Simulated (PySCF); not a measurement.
# Si3H8O: NMR shifts at several levels of theory, part 2 of 2

PySCF 2.14.0. Atoms count from 0.

## (9) NMR shieldings: wB97X-D/pcSseg-2

What the job is given:

```
{"job": {"kind": "nmr", "xc": "wB97X-D", "basis": "pcSseg-2", "pop": false}, "charge": 0, "multiplicity": 1}
Si     2.470643     0.404932     0.105056
O      0.827537     0.191854     0.103269
Si    -0.451027    -0.871048     0.105487
Si    -2.407332     0.375309    -0.214068
H      2.950578     0.651380    -1.286829
H      3.155637    -0.807267     0.651053
H      2.801451     1.583733     0.955116
H     -0.288620    -1.885104    -0.985138
H     -0.502893    -1.609510     1.406958
H     -3.594871    -0.535838    -0.229055
H     -2.346688     1.108638    -1.515831
H     -2.574866     1.364671     0.894613
```

With the program's defaults for keys left out, this is: GIAO wB97X-D/pcSseg-2 NMR shielding, non-relativistic, gas phase.

The program printed:

```text
coarse grid: 10920 points
cycle   1  E = -948.5007471411  dE = -1.688e-01  |g| = 7.839e-01  |ddm| = 2.446e+00
cycle   2  E = -948.4270574334  dE =  7.369e-02  |g| = 1.029e+00  |ddm| = 7.846e-01
cycle   3  E = -948.6110564242  dE = -1.840e-01  |g| = 5.447e-02  |ddm| = 4.727e-01
cycle   4  E = -948.6118526463  dE = -7.962e-04  |g| = 1.939e-02  |ddm| = 7.197e-02
cycle   5  E = -948.6119210635  dE = -6.842e-05  |g| = 2.205e-03  |ddm| = 1.710e-02
cycle   6  E = -948.6119243080  dE = -3.244e-06  |g| = 5.945e-04  |ddm| = 6.065e-03
final grid: 89968 points
cycle   7  E = -948.6256859768  dE = -7.109e-05  |g| = 4.446e-03  |ddm| = 2.756e-02
cycle   8  E = -948.6256864605  dE = -4.836e-07  |g| = 4.052e-03  |ddm| = 4.017e-03
cycle   9  E = -948.6256888335  dE = -2.373e-06  |g| = 8.650e-04  |ddm| = 1.823e-03
cycle  10  E = -948.6256889626  dE = -1.291e-07  |g| = 1.518e-04  |ddm| = 5.231e-04
cycle  11  E = -948.6256889691  dE = -6.469e-09  |g| = 1.875e-05  |ddm| = 1.948e-04
cycle  12  E = -948.6256889694  dE = -3.165e-10  |g| = 6.140e-06  |ddm| = 5.637e-05
converged SCF energy = -948.6256889694

GIAO shielding tensors (ppm)
atom      isotropic    diamagn.    paramagn.     s11        s22        s33       span
  0 Si     380.752     876.604    -495.853    336.369    344.873    461.013    124.643
  1 O      331.258     398.832     -67.574    279.167    344.452    370.155     90.988
  2 Si     367.282     877.599    -510.317    291.284    349.477    461.085    169.802
  3 Si     450.169     879.502    -429.333    446.865    448.926    454.716      7.851
  4 H       26.368      28.462      -2.093     23.311     24.690     31.103      7.792
  5 H       26.362      28.170      -1.808     23.413     24.745     30.928      7.515
  6 H       26.398      28.469      -2.072     23.344     24.700     31.149      7.805
  7 H       25.922      29.194      -3.272     22.584     25.113     30.068      7.484
  8 H       25.926      29.111      -3.185     22.602     25.067     30.109      7.507
  9 H       28.020      28.241      -0.221     25.456     25.478     33.127      7.672
 10 H       27.776      29.147      -1.371     25.027     25.985     32.315      7.288
 11 H       27.763      29.070      -1.308     25.027     25.946     32.315      7.289
```

Wall time 60 s (1 thread of Arm Neoverse V1, shared host); peak memory 1.2 GiB.

Key values: δ Si2 -26.6, Si0 -40.0, Si3 -109.5, O1 -4.4, H7 5.43, H4 4.98 ppm (means over like atoms).

## (10) Nuclear shieldings: LC-wPBE/pcSseg-2

Settings changed since step 9:

```diff
@@ -1,2 +1,2 @@
-{"job": {"kind": "nmr", "xc": "wB97X-D", "basis": "pcSseg-2", "pop": false}, "charge": 0, "multiplicity": 1}
+{"job": {"kind": "nmr", "xc": "LC-wPBE", "basis": "pcSseg-2", "pop": false}, "charge": 0, "multiplicity": 1}
 Si     2.470643     0.404932     0.105056
```

With the program's defaults for keys left out, this is: GIAO LC-wPBE/pcSseg-2 NMR shielding, non-relativistic, gas phase.

The program printed:

```text
coarse grid: 10920 points
cycle   1  E = -948.2196797510  dE = -2.066e-01  |g| = 7.730e-01  |ddm| = 2.451e+00
cycle   2  E = -948.1933522662  dE =  2.633e-02  |g| = 9.127e-01  |ddm| = 6.989e-01
cycle   3  E = -948.3307466804  dE = -1.374e-01  |g| = 6.028e-02  |ddm| = 3.899e-01
cycle   4  E = -948.3317986149  dE = -1.052e-03  |g| = 2.168e-02  |ddm| = 7.849e-02
cycle   5  E = -948.3318875418  dE = -8.893e-05  |g| = 2.750e-03  |ddm| = 2.134e-02
cycle   6  E = -948.3318925778  dE = -5.036e-06  |g| = 7.156e-04  |ddm| = 7.017e-03
final grid: 89968 points
cycle   7  E = -948.3478057813  dE = -8.181e-05  |g| = 6.354e-03  |ddm| = 1.836e-02
cycle   8  E = -948.3478079328  dE = -2.151e-06  |g| = 3.014e-03  |ddm| = 2.346e-03
cycle   9  E = -948.3478084184  dE = -4.856e-07  |g| = 2.001e-04  |ddm| = 9.618e-04
cycle  10  E = -948.3478084360  dE = -1.766e-08  |g| = 1.677e-04  |ddm| = 4.228e-04
cycle  11  E = -948.3478084415  dE = -5.469e-09  |g| = 3.366e-05  |ddm| = 1.051e-04
cycle  12  E = -948.3478084422  dE = -7.476e-10  |g| = 4.893e-06  |ddm| = 1.040e-04
converged SCF energy = -948.3478084422

GIAO shielding tensors (ppm)
atom      isotropic    diamagn.    paramagn.     s11        s22        s33       span
  0 Si     381.758     876.320    -494.562    336.860    345.103    463.310    126.449
  1 O      338.875     398.587     -59.712    287.722    351.166    377.738     90.017
  2 Si     370.123     877.246    -507.123    294.652    350.019    465.699    171.048
  3 Si     455.276     879.202    -423.926    452.672    453.752    459.404      6.731
  4 H       26.399      28.414      -2.015     23.345     24.706     31.145      7.800
  5 H       26.394      28.125      -1.731     23.428     24.786     30.969      7.540
  6 H       26.420      28.432      -2.011     23.370     24.704     31.187      7.818
  7 H       25.986      29.101      -3.115     22.664     25.147     30.148      7.485
  8 H       25.989      29.023      -3.035     22.681     25.097     30.187      7.506
  9 H       28.044      28.245      -0.201     25.408     25.458     33.266      7.858
 10 H       27.788      29.049      -1.261     24.972     25.962     32.430      7.459
 11 H       27.775      28.977      -1.202     24.972     25.922     32.431      7.459
```

It took 60 s on 1 thread of Arm Neoverse V1, shared host; peak memory 1.1 GiB.

Key values: δ Si2 -23.5, Si0 -35.1, Si3 -108.6, O1 -6.2, H7 5.33, H4 4.91 ppm (means over like atoms).

## (11) Nuclear shieldings: PBE0/STO-3G

Settings changed since step 10:

```diff
@@ -1,2 +1,2 @@
-{"job": {"kind": "nmr", "xc": "LC-wPBE", "basis": "pcSseg-2", "pop": false}, "charge": 0, "multiplicity": 1}
+{"job": {"kind": "nmr", "xc": "PBE0", "basis": "STO-3G", "pop": true}, "charge": 0, "multiplicity": 1}
 Si     2.470643     0.404932     0.105056
```

Level: GIAO PBE0/STO-3G NMR shielding, non-relativistic, gas phase.

The program printed:

```text
coarse grid: 10920 points
cycle   1  E = -936.8892823341  dE = -4.354e-01  |g| = 6.075e-01  |ddm| = 3.694e+00
cycle   2  E = -936.6765334492  dE =  2.127e-01  |g| = 1.149e+00  |ddm| = 2.406e+00
cycle   3  E = -937.0281775756  dE = -3.516e-01  |g| = 5.037e-02  |ddm| = 1.491e+00
cycle   4  E = -937.0289985250  dE = -8.209e-04  |g| = 1.699e-02  |ddm| = 9.795e-02
cycle   5  E = -937.0291166433  dE = -1.181e-04  |g| = 1.103e-03  |ddm| = 3.270e-02
cycle   6  E = -937.0291170593  dE = -4.160e-07  |g| = 3.025e-04  |ddm| = 1.838e-03
final grid: 89968 points
cycle   7  E = -936.9801440747  dE = -1.390e-06  |g| = 2.857e-03  |ddm| = 9.616e-03
cycle   8  E = -936.9801430615  dE =  1.013e-06  |g| = 3.376e-03  |ddm| = 9.531e-03
cycle   9  E = -936.9801468625  dE = -3.801e-06  |g| = 1.644e-04  |ddm| = 5.190e-03
cycle  10  E = -936.9801468731  dE = -1.051e-08  |g| = 9.411e-06  |ddm| = 2.791e-04
cycle  11  E = -936.9801468731  dE = -3.001e-11  |g| = 3.344e-06  |ddm| = 2.207e-05
converged SCF energy = -936.9801468731

GIAO shielding tensors (ppm)
atom      isotropic    diamagn.    paramagn.     s11        s22        s33       span
  0 Si     562.323     868.048    -305.725    510.838    516.646    659.486    148.648
  1 O      510.232     387.326     122.906    281.157    618.767    630.772    349.614
  2 Si     544.260     870.074    -325.814    463.180    519.941    649.661    186.481
  3 Si     609.228     870.149    -260.922    603.668    610.160    613.855     10.187
  4 H       30.315      31.298      -0.984     26.273     27.837     36.834     10.561
  5 H       30.627      31.089      -0.462     26.757     28.069     37.054     10.297
  6 H       30.156      31.164      -1.008     26.131     27.713     36.624     10.494
  7 H       30.404      32.521      -2.117     26.250     28.102     36.859     10.609
  8 H       30.321      32.358      -2.037     26.143     27.991     36.828     10.685
  9 H       31.083      29.833       1.251     27.357     28.226     37.666     10.308
 10 H       31.013      31.533      -0.519     27.123     28.884     37.034      9.911
 11 H       30.996      31.413      -0.417     27.123     28.805     37.058      9.936
```

It took 2.7 s on 1 thread of Arm Neoverse V1, shared host; peak memory 0.51 GiB.

In short: δ Si2 -26.7, Si0 -44.7, Si3 -91.6, O1 -168.5, H7 2.24, H4 2.24 ppm (means over like atoms).

## (12) Shielding tensors: PBE0/6-31G

Settings changed since step 11:

```diff
@@ -1,2 +1,2 @@
-{"job": {"kind": "nmr", "xc": "PBE0", "basis": "STO-3G", "pop": true}, "charge": 0, "multiplicity": 1}
+{"job": {"kind": "nmr", "xc": "PBE0", "basis": "6-31G", "pop": true}, "charge": 0, "multiplicity": 1}
 Si     2.470643     0.404932     0.105056
```

Level: GIAO PBE0/6-31G NMR shielding, non-relativistic, gas phase.

The program printed:

```text
coarse grid: 10920 points
cycle   1  E = -947.8669930489  dE =  6.785e-02  |g| = 7.277e-01  |ddm| = 2.954e+00
cycle   2  E = -947.5838201045  dE =  2.832e-01  |g| = 1.381e+00  |ddm| = 2.022e+00
cycle   3  E = -947.9713701551  dE = -3.876e-01  |g| = 5.503e-02  |ddm| = 1.519e+00
cycle   4  E = -947.9723197286  dE = -9.496e-04  |g| = 2.049e-02  |ddm| = 1.348e-01
cycle   5  E = -947.9724988001  dE = -1.791e-04  |g| = 1.351e-03  |ddm| = 3.984e-02
cycle   6  E = -947.9724995229  dE = -7.228e-07  |g| = 3.957e-04  |ddm| = 3.260e-03
final grid: 89968 points
cycle   7  E = -947.9155905594  dE =  7.801e-07  |g| = 4.434e-03  |ddm| = 6.962e-03
cycle   8  E = -947.9155835442  dE =  7.015e-06  |g| = 7.471e-03  |ddm| = 9.731e-03
cycle   9  E = -947.9155942583  dE = -1.071e-05  |g| = 1.518e-04  |ddm| = 6.398e-03
cycle  10  E = -947.9155942671  dE = -8.820e-09  |g| = 1.005e-05  |ddm| = 2.818e-04
cycle  11  E = -947.9155942671  dE = -4.479e-11  |g| = 2.790e-06  |ddm| = 2.347e-05
converged SCF energy = -947.9155942671

GIAO shielding tensors (ppm)
atom      isotropic    diamagn.    paramagn.     s11        s22        s33       span
  0 Si     448.610     878.503    -429.893    402.310    407.086    536.433    134.123
  1 O      379.904     407.428     -27.524    267.938    423.642    448.134    180.196
  2 Si     433.788     878.643    -444.855    349.924    415.360    536.079    186.155
  3 Si     525.296     881.450    -356.154    518.680    524.159    533.049     14.370
  4 H       27.363      28.380      -1.017     22.988     25.801     33.301     10.313
  5 H       27.531      28.175      -0.644     23.441     26.035     33.118      9.677
  6 H       27.331      28.447      -1.116     22.974     25.700     33.318     10.343
  7 H       27.189      29.133      -1.944     22.727     26.126     32.715      9.989
  8 H       27.139      29.072      -1.932     22.720     25.994     32.705      9.985
  9 H       29.580      28.765       0.815     26.316     26.713     35.711      9.395
 10 H       29.256      29.463      -0.207     25.878     27.265     34.626      8.748
 11 H       29.233      29.414      -0.181     25.865     27.201     34.633      8.768
```

It took 4.8 s on 1 thread of Arm Neoverse V1, shared host; peak memory 0.51 GiB.

Key values: δ Si2 11.0, Si0 -3.9, Si3 -80.6, O1 -61.4, H7 5.45, H4 5.20 ppm (means over like atoms).

## (13) Side by side: NMR shifts

Shifts (ppm), means over like atoms, with basis size and wall time:

```csv
run,H7,H4,H9,Si2,Si0,Si3,O1,functions,time
PBE0/pcSseg-2,5.54,5.05,3.52,-25.0,-38.3,-110.5,-2.7,277,48 s
mPW1PW91/pcSseg-2,5.50,5.01,3.50,-25.4,-39.0,-109.1,-3.1,277,44 s
WP04/pcSseg-2,4.74,4.30,3.06,-31.1,-49.0,-93.4,-4.9,277,47 s
B97-2/pcSseg-2,5.43,4.94,3.46,-26.8,-40.5,-106.6,-3.7,277,42 s
BHandHLYP/pcSseg-2,5.18,4.77,3.40,-29.8,-45.0,-104.0,-5.3,277,42 s
CAM-B3LYP/pcSseg-2,5.37,4.96,3.46,-28.1,-43.5,-110.5,0.4,277,59 s
wB97X-D/pcSseg-2,5.43,4.98,3.50,-26.6,-40.0,-109.5,-4.4,277,60 s
LC-wPBE/pcSseg-2,5.33,4.91,3.45,-23.5,-35.1,-108.6,-6.2,277,60 s
PBE0/STO-3G,2.24,2.24,1.57,-26.7,-44.7,-91.6,-168.5,40,2.7 s
PBE0/6-31G,5.45,5.20,3.26,11.0,-3.9,-80.6,-61.4,64,4.8 s
```

## (14) Summary of results

This closing draws on all 2 parts.

| quantity | value |
| --- | --- |
| point group | C1 |
| rotational constants (main isotopes) | 9.63, 1.22, 1.13 GHz |
| ¹H shifts against TMS (PBE0/pcSseg-2, means over atoms taken as alike) | 5.54, 5.05, 3.52 ppm |
| ²⁹Si shifts against TMS (PBE0/pcSseg-2) | -25.0, -38.3, -110.5 ppm |
| ¹⁷O shifts against H2O (PBE0/pcSseg-2) | -2.7 ppm |
| range of the shift of O1 | -168.5 to 0.4 ppm |
| property runs in this session | 10, of which 0 failed and 1 gave unsound results |

What this shows: Single values in the summary come from the first run of each kind that ended normally (PBE0/pcSseg-2), which need not be the best level. Relaxing lowered the energy by 0.350 eV in 12 steps; the close pair that moved most is Si2–Si3, from 2.264 to 2.342 Å. At PBE0/pcSseg-2: The widest tensor belongs to Si2: span 173 ppm, with a paramagnetic part of -511 ppm. In ppm, O1 moves most: its shift spreads over 168.9 ppm, from -168.5 (PBE0/STO-3G) to 0.4 (CAM-B3LYP/pcSseg-2). A minimal basis is unusable for shieldings, so that end is no result.
